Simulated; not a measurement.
BiS:

```
Bi S
1.0
     4.00294    0.00000    0.00000
     0.00000    4.00294    0.00000
     0.00000    0.00000    4.00294
Bi S
1 1
Direct
  0.50000 0.50000 0.50000
  0.00000 0.00000 0.00000
```

The cell was built by a generator and needn't be a form met in nature.

| Property | Result |
| --- | --- |
| Program | unnamed code |
| Task | relaxation of cell and atoms |
| Functional | PBE |
| Dispersion | D3(BJ) |
| Potentials or basis | built-in PAW |
| Cutoff | 420 eV (not typed: the program's choice for these potentials) |
| k mesh | 7 × 7 × 7 |
| Occupations | fermi-dirac, width 0.05 eV |
| Spin | no spin polarisation |

At the start: volume 32.07 Å³/atom.

Q: Where does the relaxation end?

A: It ends after 6 steps and the volume is 22.28 Å³/atom (-30.5 %); space group Pm-3m (No. 221, to 0.05 Å).

Step by step:
```tsv
step	energy change (eV)	largest force (eV/Å)	volume (Å³)
1	0.0000	0.0000	64.14
2	-0.6550	0.0000	55.21
3	-1.0449	0.0000	47.15
4	-1.0712	0.0000	43.46
5	-1.0779	0.0000	44.57
6	-1.0762	0.0000	44.57
```

Final structure:
```xyz
2
Lattice="3.5454 0.0000 0.0000 0.0000 3.5454 0.0000 0.0000 0.0000 3.5454" Properties=species:S:1:pos:R:3 pbc="T T T"
Bi    1.7727    1.7727    1.7727
S     0.0000    0.0000    0.0000
```

Caveat: the volume moved by over 15 %; the plane-wave basis is chosen anew once the cell has moved, so the energies of steps on either side of that aren't comparable; pairwise dispersion overbinds metals, which lowers pressure and volume.

The PBE+D3(BJ) cell relaxation behind this (2 atoms in its input) took 2.5 s (wall time) on 2 threads of AMD EPYC 9R45 (Zen 5), with a peak memory of 0.4 GiB. Launch command: `dft run input.yaml --threads 2 --pin off --max-ram 5632MiB --backend cpu --events-out ev --progress --plain --runs-dir out`. The host was shared with other jobs. The program was a development build.
